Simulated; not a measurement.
**GeAs+ (quintet): trial inputs and their diagnosis**

3 inputs are run for GeAs+ (quintet) as typed; the log has to tell whether the result can be used and what must change.

Method: the settings change from run to run; program: unnamed code, Gaussian basis.

15 further runs of the same task are left out: 4 that didn't finish, 11 set aside as unsound or not needed. Runs told in other sessions of the task aren't counted.

**1. The system**

The geometry is a PBE0/def2-TZVP stationary point (not a proven minimum) of the parent state, kept for this charge and spin. No spin-orbit coupling is included. The filled d shell of Ge, As may be among the frozen orbitals whatever the setting's name suggests.

2 atoms, charge 1, spin multiplicity 5.

Atoms are counted from 1 here; the program's logs count them from 0.

Bond lengths: Ge1–As2 2.531 Å.

As a file:

```
Ge    0.00000    0.00000    0.00000
As    0.00000    0.00000    2.53110
```

**2. Try 1**

Contents of in.yaml:

```yaml
crystal:
  periodic: [false, false, false]
  atoms:
    - {symbol: Ge, position_ang: [0.000000, 0.000000, 0.000000]}
    - {symbol: As, position_ang: [0.000000, 0.000000, 2.531100]}
basis:
  gaussian: {orbitals: 6-31G}
total_charge: 1
magnetization: {spin_polarized: false, initial_magnetization: 4}
correlation: {method: fic_mrcisd_q, electrons: outside_noble_gas, active_space: {window: {electrons: 6, orbitals: 6}, states: [{multiplicity: 5, weights: []}]}}
```

Command:

```sh
> dft run in.yaml --threads 1 --pin off --events-out ev --progress --plain --max-ram 2393MiB
```

Log:

```text
Error: set 0 has no weights, but each of its states needs one positive weight
```

Wall time 0.03 s (1 thread of Arm Neoverse V1, shared host).

Diagnosis: The run was refused. The list of states asked for (weights, spin or count) can't be met. To mend it, mend what the message names.

**3. Try 2**

Contents of in.yaml:

```yaml
crystal:
  periodic: [false, false, false]
  atoms:
    - {symbol: Ge, position_ang: [0.000000, 0.000000, 0.000000]}
    - {symbol: As, position_ang: [0.000000, 0.000000, 2.531100]}
basis:
  gaussian: {orbitals: cc-pVTZ}
total_charge: 1
magnetization: {spin_polarized: false, initial_magnetization: 4}
correlation: {method: fic_mrcisd_q, electrons: outside_noble_gas, active_space: {window: {electrons: 6, orbitals: 6}, places: [1, 2]}}
```

Launched as before.

Log:

```text
Error: invalid value for `correlation.active_space`: name one of window, places and ras
```

It took 0.03 s on 1 thread of Arm Neoverse V1, shared host.

What is wrong: The run was refused. The active space is defined twice. To mend it, keep one definition.

**4. Try 3**

Contents of in.yaml:

```yaml
crystal:
  periodic: [false, false, false]
  atoms:
    - {symbol: Ge, position_ang: [0.000000, 0.000000, 0.000000]}
    - {symbol: As, position_ang: [0.000000, 0.000000, 2.531100]}
basis:
  gaussian: {orbitals: def2-SVP}
total_charge: 1
magnetization: {spin_polarized: false, initial_magnetization: 4}
correlation: {method: sc_nevpt2, electrons: outside_noble_gas, active_space: {window: {electrons: 6, orbitals: 6}, states: [{multiplicity: 5, weights: [1, 1]}], root: 5}}
accuracy: high
scf: {lower_state_search: off}
```

Same command.

Log:

```text
Error: the active space averages no state 5, counted from zero
```

Run time: 0.03 s. Hardware: 1 thread of Arm Neoverse V1, shared host.

What is wrong: The run was refused. The root asked for lies beyond the states averaged. Cure: average more states or name a lower root.

**5. Summary**

```csv
try,level,ended,cause,time
1,"MRCISD+Q(6,6)/6-31G",refused,"the list of states asked for (weights, spin or count) can't be met",0.03 s
2,"MRCISD+Q(6,6)/cc-pVTZ",refused,the active space is defined twice,0.03 s
3,"NEVPT2(6,6)/def2-SVP",refused,the root asked for lies beyond the states averaged,0.03 s
```

3 refused.
